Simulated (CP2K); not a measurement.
# UPBE/DZVP-MOLOPT-SR-GTH (core potential) run of C2H5FNSi (SMILES C=C[Si](N)F), part 2 of 2

CP2K 2026.2. The steps go on from the part before.

### 3 The distorted shape at the same level

Input file qs.inp:

```
&FORCE_EVAL
 METHOD QS
 &DFT
  BASIS_SET_FILE_NAME BASIS_MOLOPT
  POTENTIAL_FILE_NAME GTH_POTENTIALS
  MULTIPLICITY 2
  SPIN_POLARIZED T
  &QS
   METHOD GPW
   EPS_DEFAULT 1.0E-10
  &END QS
  &MGRID
   CUTOFF 400
   REL_CUTOFF 50
   NGRIDS 4
  &END MGRID
  &POISSON
   PERIODIC NONE
   POISSON_SOLVER MULTIPOLE
  &END POISSON
  &SCF
   SCF_GUESS ATOMIC
   EPS_SCF 1.0E-05
   MAX_SCF 40
   &OT
    MINIMIZER DIIS
    PRECONDITIONER FULL_ALL
   &END OT
   &OUTER_SCF
    EPS_SCF 1.0E-05
    MAX_SCF 2
   &END OUTER_SCF
  &END SCF
  &XC
   &XC_FUNCTIONAL PBE
   &END XC_FUNCTIONAL
  &END XC
  &PRINT
   &MOMENTS
    PERIODIC F
    REFERENCE COM
    MAX_MOMENT 1
   &END MOMENTS
   &MO_CUBES
    NLUMO 2
    NHOMO -1
    WRITE_CUBE F
   &END MO_CUBES
   &HIRSHFELD OFF
   &END HIRSHFELD
  &END PRINT
 &END DFT
 &SUBSYS
  &CELL
   ABC 10.9 11.6 10.6
   PERIODIC NONE
  &END CELL
  &COORD
   UNIT bohr
   C     -2.1549624     2.7572200    -2.2736013
   C     -2.0338310     0.2408607    -2.2265471
   Si     1.2585576    -2.0344791    -0.0873053
   N      2.1926492    -0.3533788     2.4882024
   F      0.1638393    -4.8080302     0.5410286
   H     -3.6179884     3.7595308    -3.3076594
   H     -0.7860448     3.9178898    -1.2771487
   H     -3.4210789    -0.8383619    -3.2946203
   H      3.8108217    -0.7228202     3.4130344
   H      0.9465638     0.6101926     3.5619448
  &END COORD
  &TOPOLOGY
   &CENTER_COORDINATES
   &END CENTER_COORDINATES
  &END TOPOLOGY
  &KIND C
   BASIS_SET DZVP-MOLOPT-SR-GTH-q4
   POTENTIAL GTH-PBE-q4
  &END KIND
  &KIND Si
   BASIS_SET DZVP-MOLOPT-SR-GTH-q4
   POTENTIAL GTH-PBE-q4
  &END KIND
  &KIND N
   BASIS_SET DZVP-MOLOPT-SR-GTH-q5
   POTENTIAL GTH-PBE-q5
  &END KIND
  &KIND F
   BASIS_SET DZVP-MOLOPT-SR-GTH-q7
   POTENTIAL GTH-PBE-q7
  &END KIND
  &KIND H
   BASIS_SET DZVP-MOLOPT-SR-GTH-q1
   POTENTIAL GTH-PBE-q1
  &END KIND
 &END SUBSYS
&END FORCE_EVAL

&GLOBAL
 PROJECT_NAME qs
 RUN_TYPE ENERGY
 PRINT_LEVEL MEDIUM
&END GLOBAL
```

Run with:

```console
$ OMP_NUM_THREADS=1 cp2k.psmp -i qs.inp > qs.out 2>&1
```

Standard output:

```text
CP2K| version string:                                       CP2K version 2026.2
 CP2K| Input file name                                                    qs.inp

 GLOBAL| Basis set file name                                        BASIS_MOLOPT
 GLOBAL| Potential file name                                      GTH_POTENTIALS
 GLOBAL| Coordinate file name                                      __STD_INPUT__
 GLOBAL| Method name                                                        CP2K
 GLOBAL| Project name                                                         qs
 GLOBAL| Run type                                                         ENERGY
 GLOBAL| FFT library                                                       FFTW3
 GLOBAL| Diagonalization library                                       ScaLAPACK
 GLOBAL| Global print level                                               MEDIUM
 GLOBAL| Total number of message passing processes                             1
 GLOBAL| Number of threads for this process                                    1
 GLOBAL| CPU model name                                                  UNKNOWN

 CELL| Volume [angstrom^3]:                                          1340.264000
 CELL| Vector a [angstrom]:      10.900     0.000     0.000   |a| =    10.900000
 CELL| Vector b [angstrom]:       0.000    11.600     0.000   |b| =    11.600000
 CELL| Vector c [angstrom]:       0.000     0.000    10.600   |c| =    10.600000
 CELL| Angle (b,c), alpha [degree]:                                    90.000000
 CELL| Angle (a,c), beta  [degree]:                                    90.000000
 CELL| Angle (a,b), gamma [degree]:                                    90.000000
 CELL| Numerically orthorhombic:                                             YES
 CELL| Periodicity                                                          NONE

 GENERATE|  Preliminary Number of Bonds generated:                             0
 GENERATE|  Achieved consistency in connectivity generation.

 PW_GRID| Information for grid number                                          1
 PW_GRID| Cutoff [a.u.]                                                     23.7
 PW_GRID| spherical cutoff:                                                   NO
 PW_GRID|   Bounds   1              0      49                Points:          50
 PW_GRID|   Bounds   2              0      49                Points:          50
 PW_GRID|   Bounds   3              0      49                Points:          50
 PW_GRID| Volume element (a.u.^3)  0.7236E-01     Volume (a.u.^3)      9044.5499
 PW_GRID| Grid span                                                    HALFSPACE

 DFT| Spin unrestricted (spin-polarized) Kohn-Sham calculation               UKS
 DFT| Multiplicity                                                             2
 DFT| Number of spin states                                                    2
 DFT| Charge                                                                   0
 DFT| Self-interaction correction (SIC)                                       NO
 DFT| Cutoffs: density                                              1.000000E-10
 DFT|          gradient                                             1.000000E-10
 DFT|          tau                                                  1.000000E-10
 DFT|          cutoff_smoothing_range                               0.000000E+00
 DFT| XC density smoothing                                                  NONE
 DFT| XC derivatives                                                          PW

 FUNCTIONAL| PBE:

 QS| Method:                                                                 GPW
 QS| Density plane wave grid type                        NON-SPHERICAL FULLSPACE
 QS| Number of grid levels:                                                    4
 QS| Density cutoff [a.u.]:                                                200.0
 QS| Multi grid cutoff [a.u.]: 1) grid level                               200.0
 QS|                           2) grid level                                66.7
 QS|                           3) grid level                                22.2
 QS|                           4) grid level                                 7.4
 QS| Grid level progression factor:                                          3.0
 QS| Relative density cutoff [a.u.]:                                        25.0
 QS| Interaction thresholds: eps_pgf_orb:                                1.0E-05
 QS|                         eps_filter_matrix:                          0.0E+00
 QS|                         eps_core_charge:                            1.0E-12
 QS|                         eps_rho_gspace:                             1.0E-10
 QS|                         eps_rho_rspace:                             1.0E-10
 QS|                         eps_gvg_rspace:                             1.0E-05
 QS|                         eps_ppl:                                    1.0E-02
 QS|                         eps_ppnl:                                   1.0E-07

 ATOMIC KIND INFORMATION

  1. Atomic kind: C                                     Number of atoms:       2

     Orbital Basis Set                                     DZVP-MOLOPT-SR-GTH-q4

       Number of orbital shell sets:                                           1
       Number of orbital shells:                                               5
       Number of primitive Cartesian functions:                                5
[... 195 lines left out ...]
  Decoupling Energy:                                               0.0371561470
[... 3 lines left out ...]
  Decoupling Energy:                                               0.0015419045
[... 3 lines left out ...]
  Decoupling Energy:                                               0.0018707317
[... 3 lines left out ...]
  Decoupling Energy:                                               0.0005837760
[... 3 lines left out ...]
  Decoupling Energy:                                               0.0001351113
[... 3 lines left out ...]
  Decoupling Energy:                                               0.0000759628
[... 3 lines left out ...]
  Decoupling Energy:                                               0.0000591303
[... 3 lines left out ...]
  Decoupling Energy:                                               0.0000805495
[... 3 lines left out ...]
  Decoupling Energy:                                               0.0000999741
[... 3 lines left out ...]
  Decoupling Energy:                                               0.0001084652
[... 3 lines left out ...]
  Decoupling Energy:                                               0.0001127851
[... 3 lines left out ...]
  Decoupling Energy:                                               0.0001141051
[... 3 lines left out ...]
  Decoupling Energy:                                               0.0001138528
[... 3 lines left out ...]
  Decoupling Energy:                                               0.0001139853
[... 3 lines left out ...]
  Decoupling Energy:                                               0.0001141304
[... 3 lines left out ...]
  Decoupling Energy:                                               0.0001141949
[... 3 lines left out ...]
  Decoupling Energy:                                               0.0001142645
[... 3 lines left out ...]
  Decoupling Energy:                                               0.0001141335
[... 3 lines left out ...]
  Decoupling Energy:                                               0.0001140025
[... 3 lines left out ...]
  Decoupling Energy:                                               0.0001139621
[... 13 lines left out ...]
  Core Hamiltonian energy:                                     38.45117308437374
[... 1 line left out ...]
  Exchange-correlation energy:                                -13.62247501817014
[... 3 lines left out ...]
  outer SCF iter =    1 RMS gradient =   0.18E-04 energy =        -52.4206331297
[... 12 lines left out ...]
  Step     Update method      Time    Convergence         Total energy    Change
  ------------------------------------------------------------------------------
  Decoupling Energy:                                               0.0001139294
     1 OT DIIS     0.15E+00    5.9     0.00004851       -52.4206335047 -3.75E-07
  Decoupling Energy:                                               0.0001138908
     2 OT DIIS     0.15E+00    3.0     0.00003410       -52.4206342867 -7.82E-07
  Decoupling Energy:                                               0.0001138588
     3 OT DIIS     0.15E+00    2.9     0.00000599       -52.4206350646 -7.78E-07

  *** SCF run converged in     3 steps ***

  Electronic density on regular grids:        -29.0000000430       -0.0000000430
  Core density on regular grids:               28.9999999979       -0.0000000021
  Total charge density on r-space grids:       -0.0000000451
  Total charge density g-space grids:          -0.0000000451

  Overlap energy of the core charge distribution:               0.00000214476771
  Self energy of the core charge distribution:               -133.14342963812663
  Core Hamiltonian energy:                                     38.45103373380188
  Hartree energy:                                              55.89421484216041
  Exchange-correlation energy:                                -13.62245614724957

  Total energy:                                               -52.42063506464621

  outer SCF iter =    2 RMS gradient =   0.60E-05 energy =        -52.4206350646
  outer SCF loop converged in   2 iterations or   43 steps

  Integrated spin density:                                          0.9999999996
  Integrated absolute spin density:                                 1.0692641223
  Ideal and single determinant S**2 :                    0.750000       0.753801

 !-----------------------------------------------------------------------------!
                     Mulliken Population Analysis

 #  Atom  Element  Kind  Atomic population (alpha,beta) Net charge  Spin moment
       1     C        1         2.067590     2.058060    -0.125649     0.009530
       2     C        1         2.129170     1.981328    -0.110497     0.147842
       3     Si       2         2.178160     1.416045     0.405794     0.762115
[... 6 lines of this table left out ...]
      10     H        5         0.450156     0.433556     0.116288     0.016600
 # Total charge and spin       15.000000    14.000000     0.000000     1.000000

 !-----------------------------------------------------------------------------!

 ELECTRIC/MAGNETIC MOMENTS
  Reference Point [Bohr]             10.37750992     10.17816116      9.75215334
  Charges
    Electronic=    -29.00000000    Core=    29.00000000    Total=     0.00000000
  Dipoles are based on the traditional operator.
  Dipole moment [Debye]
    X=  0.7423088E+00 Y=  0.1397445E+01 Z=  0.1341294E+01  Total=      2.0743538

  Eigenvalues of the occupied subspace spin            1
 ---------------------------------------------
      -1.08534629     -0.79626141     -0.67822473     -0.50418834
      -0.48723825     -0.46782002     -0.42175085     -0.39866704
      -0.37885549     -0.37649529     -0.34618440     -0.26845091
      -0.24947708     -0.24129206     -0.17884981
 Fermi Energy [eV] :   -4.866751

  Eigenvalues of the occupied subspace spin            2
 ---------------------------------------------
      -1.08125377     -0.79375542     -0.67536282     -0.49927820
      -0.47992016     -0.46508403     -0.41647499     -0.39593132
      -0.37497348     -0.37075175     -0.34379429     -0.25792132
      -0.24323516     -0.23851974
 Fermi Energy [eV] :   -6.490452

  Using OT eigensolver for additional unoccupied orbitals spin            1
  Lowest Eigenvalues of the unoccupied subspace spin            1
 -----------------------------------------------------
 OT| Eigensolver reached convergence in 147 iterations
      -0.03071710     -0.01462122

  Using OT eigensolver for additional unoccupied orbitals spin            2
  Lowest Eigenvalues of the unoccupied subspace spin            2
 -----------------------------------------------------
 OT| Eigensolver reached convergence in 151 iterations
      -0.10891544     -0.02494222

 HOMO - LUMO gap [eV] :    4.030896
 HOMO - LUMO gap [eV] :    3.526712

 ENERGY| Total FORCE_EVAL ( QS ) energy [hartree]            -52.420635064646213

 MEMORY| Estimated peak process memory [MiB]                                1233

 -------------------------------------------------------------------------------
 ----                             MULTIGRID INFO                            ----
 -------------------------------------------------------------------------------
 count for grid        1:          25223          cutoff [a.u.]          200.00
 count for grid        2:          13803          cutoff [a.u.]           66.67
 count for grid        3:           9067          cutoff [a.u.]           22.22
 count for grid        4:           1791          cutoff [a.u.]            7.41
 total gridlevel count  :          49884

 -------------------------------------------------------------------------------
 -                                                                             -
 -                                T I M I N G                                  -
 -                                                                             -
 -------------------------------------------------------------------------------
 SUBROUTINE                       CALLS  ASD         SELF TIME        TOTAL TIME
                                MAXIMUM       AVERAGE  MAXIMUM  AVERAGE  MAXIMUM
 CP2K                                 1  1.0    0.172    0.172  129.709  129.709
 qs_energies                          1  2.0    0.000    0.000  129.026  129.026
 scf_env_do_scf                       1  3.0    0.000    0.000  127.020  127.020
 scf_env_do_scf_inner_loop           43  4.0    0.003    0.003  121.904  121.904
 qs_ks_update_qs_env                 45  5.0    0.000    0.000  105.997  105.997
 rebuild_ks_matrix                   43  6.0    0.000    0.000  105.992  105.992
 qs_ks_build_kohn_sham_matrix        43  7.0    0.005    0.005  105.992  105.992
 qs_vxc_create                       43  8.0    0.001    0.001   85.074   85.074
 xc_vxc_pw_create                    43  9.0    1.007    1.007   85.073   85.073
 fft_wrap_pw1pw2                   1430 10.4    0.024    0.024   80.401   80.401
 fft_wrap_pw1pw2_200                908 11.9    9.414    9.414   77.885   77.885
 xc_rho_set_and_dset_create          43 10.0    1.071    1.071   48.421   48.421
 xc_pw_derive                       516 11.0    0.005    0.005   47.882   47.882
 fft3d_s                           1431 12.4   39.001   39.001   39.010   39.010
 xc_pw_divergence                    86 10.0    0.003    0.003   34.997   34.997
 -------------------------------------------------------------------------------

 -------------------------------------------------------------------------------
```

It took 2.2 min on 1 thread of Arm Neoverse V1, shared host; peak memory 1.2 GiB.

### 4 Results

The summary covers parts 1 to 2.

At UPBE/DZVP-MOLOPT-SR-GTH (core potential):

```
                                                          quantity         value
                                         first shape: total energy  -52.46792 Eh
                                        first shape: dipole moment        2.03 D
                   first shape: HOMO energy (highest over α and β)      -4.58 eV
                    first shape: LUMO energy (lowest over α and β)      -2.56 eV
                                                 first shape: ⟨S²⟩         0.754
                                     distorted shape: total energy  -52.42064 Eh
                                    distorted shape: dipole moment        2.07 D
               distorted shape: HOMO energy (highest over α and β)      -4.87 eV
                distorted shape: LUMO energy (lowest over α and β)      -2.96 eV
                                             distorted shape: ⟨S²⟩         0.754
energy change with the C2–Si3 bond stretched from 1.847 to 2.401 Å      1.287 eV
```

In words: With the C2–Si3 bond stretched from 1.847 to 2.401 Å the energy rises by 1.29 eV (124 kJ/mol). The first shape isn't relaxed at this level, so the change isn't measured from a minimum.
